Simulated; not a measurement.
# CuNi: the cost of one run

Computed with an electronic-structure code (DFT PBE, scalar-relativistic, plane waves, PAW, unless a step's input says otherwise).

4 further runs of the same task are left out: 2 that didn't finish, 2 set aside as unsound or not needed.

## 1. The system as given

It takes space group Cmcm (No. 63, orthorhombic). Conventional cell: a = 2.461 Å, b = 9.440 Å, c = 3.971 Å, α = 90.00°, β = 90.00°, γ = 90.00°. Cu (site symmetry m2m) is surrounded by 7 Ni at 2.44 to 2.59 Å and 6 Cu at 2.46 to 2.72 Å. Ni (site symmetry m2m) is surrounded by 4 Ni at 2.34 to 2.46 Å and 7 Cu at 2.44 to 2.59 Å.

Coordinates:

```cif
data_structure
_symmetry_space_group_name_H-M 'P 1'
_symmetry_Int_Tables_number 1
_cell_length_a 4.8778
_cell_length_b 4.8778
_cell_length_c 3.9711
_cell_angle_alpha 90.000
_cell_angle_beta 90.000
_cell_angle_gamma 150.776
_cell_volume 46.13
loop_
_atom_site_label
_atom_site_type_symbol
_atom_site_fract_x
_atom_site_fract_y
_atom_site_fract_z
_atom_site_occupancy
Cu1 Cu 0.82373 0.17627 0.75000 1
Cu2 Cu 0.17627 0.82373 0.25000 1
Ni1 Ni 0.56566 0.43434 0.75000 1
Ni2 Ni 0.43434 0.56566 0.25000 1
```

The cell was relaxed beforehand at this level, from a database cell with other species swapped in; it is a trial structure. At a tolerance of 0.05 Å it has space group Cmcm (No. 63); it has 11.53 Å³/atom, an uncorrected energy of +0.11 eV/atom over the elements.

## 2. Electronic structure at the relaxed geometry

Contents of input.yaml:

```yaml
crystal:
  lattice:
    - [1.2305397549, -4.7200520762, 0.0]
    - [1.2305397549, 4.7200520762, 0.0]
    - [0.0, 0.0, 3.9711341559]
  atoms:
    - { symbol: Cu, position: [0.8237308165, 0.1762691835, 0.75], spin: 0.01 }
    - { symbol: Cu, position: [0.1762691835, 0.8237308165, 0.25], spin: 0.01 }
    - { symbol: Ni, position: [0.5656646715, 0.4343353285, 0.75], spin: 0.17 }
    - { symbol: Ni, position: [0.4343353285, 0.5656646715, 0.25], spin: 0.17 }
basis:
  ecutwfc: 420
kpoints:
  mp_grid: { grid: [20, 20, 12] }
  band_path:
    path:
      - [[0.0, 0.0, 0.0], [-0.5, 0.5, 0.0], [-0.26699173, 0.73300827, 0.0]]
      - [[0.26699173, 0.26699173, 0.0], [0.0, 0.0, 0.0], [0.0, 0.0, 0.5], [0.26699173, 0.26699173, 0.5]]
      - [[-0.26699173, 0.73300827, 0.5], [-0.5, 0.5, 0.5], [-0.5, 0.5, 0.0]]
      - [[0.0, 0.0, 0.0], [0.0, 0.5, 0.0], [0.0, 0.5, 0.5], [0.0, 0.0, 0.5], [-0.5, 0.5, 0.5]]
    npoints: 14
hamiltonian:
  xc: pbe
scf:
  occupations: { method: gaussian, width: 0.1 }
  n_extra_bands: 10
output:
  forces: true
  stress: true
  eigenvalues: true
  populations: true
  dos: { projected: true, de: 0.02, nscf_kmesh: { grid: [24, 24, 15] } }
  bader: true
  write_density: true
  write_potential: true
  elf: true
  volumetric_format: npy
magnetization:
  spin_polarized: true
checkpoint:
  read: start.run
  write: ck
  compress: false
  write_wavefunctions: false
  write_every: 100000
```

The run is started by

```console
$ dft run input.yaml --threads 4 --pin off --max-ram 8192MiB --backend cpu --events-out ev --progress --plain --runs-dir out
```

What time and memory should one allow on 4 threads of AMD EPYC (Zen 3), shared host?

About 3.7 min, with a peak of 2.3 GiB.
